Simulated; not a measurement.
# LaP (Fm-3m): single point from a YAML input

Program: an electronic-structure code, driven from Python. Level of theory: DFT r2SCAN, plane waves, PAW. These are calculated values, not measurements.

## 1. The structure

It takes space group Fm-3m (No. 225, cubic). The conventional cell has a = 6.025 Å, b = 6.025 Å, c = 6.025 Å, α = 90.00°, β = 90.00°, γ = 90.00°. La (site symmetry m-3m) is surrounded by 6 P at 3.01 Å. P (site symmetry m-3m) is surrounded by 6 La at 3.01 Å.

scf.yaml, read by the script:

```yaml
crystal:
  lattice:
    - [0.0, 3.0125, 3.0125]
    - [3.0125, 0.0, 3.0125]
    - [3.0125, 3.0125, 0.0]
  atoms:
    - { symbol: La, position: [0.0, 0.0, 0.0] }
    - { symbol: P, position: [0.5, 0.5, 0.5] }
kpoints:
  mp_grid: { grid: [7, 7, 7] }
hamiltonian:
  xc: r2scan
scf:
  occupations: { method: cold, width: 0.1 }
output:
  forces: true
  stress: true
```

## 2. Script

run_yaml_run.py

```python
import warnings

import dft
import numpy as np

warnings.simplefilter("ignore", dft.DeckWarning)

result = dft.Session.from_deck("scf.yaml").plan(threads=1).execute()
report = result.report

print(f"free energy      {report['free_energy_ev']:.5f} eV")
print(f"per atom         {report['free_energy_ev'] / len(result.lattice.sites):.5f} eV")
print(f"SCF iterations   {report['n_iterations']}  (converged: {report['converged']})")

forces = np.array(report["forces_ev_ang"])
norms = np.linalg.norm(forces, axis=1)
print("largest force {:.4f} eV/A on atom {}".format(norms.max(), norms.argmax()))
print(np.array2string(forces, precision=4, suppress_small=True))

terms = report["components"]
print({name: round(terms[name], 3) for name in ("e_kinetic", "e_hartree", "e_xc", "e_local", "e_nonlocal")})

print("doubts on the final state:", report["published_state_doubts"] or "none")
print("warnings:", sorted({n["data"]["kind"] for n in result.notices if n["data"].get("severity") in ("warning", "doubt")}) or "none")
```

## 3. The run

Started as:

```console
python run_yaml_run.py
```

**Question.** How long does this script take on 1 thread of Intel Xeon 6975P-C (Granite Rapids), shared host, and how much memory does it need?

About 3.1 s, with a peak of 0.54 GiB.
